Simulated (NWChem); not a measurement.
Species: C2H7O2 cation; SMILES OCC[OH2+]

```xyz
11

O     -0.6488    -1.1211    -0.1576
C      0.6882    -0.7642     0.1879
C      0.7363     0.7144    -0.1862
O     -0.6188     1.1512     0.1624
H     -0.9603    -1.9223     0.2875
H      0.8682    -0.9110     1.2646
H      1.4257    -1.3383    -0.3912
H      1.4576     1.2942     0.4015
H      0.8870     0.8696    -1.2636
H     -1.1078     0.1964     0.0406
H     -0.9768     1.8691    -0.3879
```
Atoms are numbered in this order, from 1.

Computed with NWChem. Structure relaxed at the PBE0/def2-SVP level.

For level B97-2/def2-SVP:

```
Property          Result
----------------  ------
orbital gap (eV)    9.57
```

Estimate the same quantities for level B3LYP/def2-SVP.

The orbital gap (eV) is 9.18.
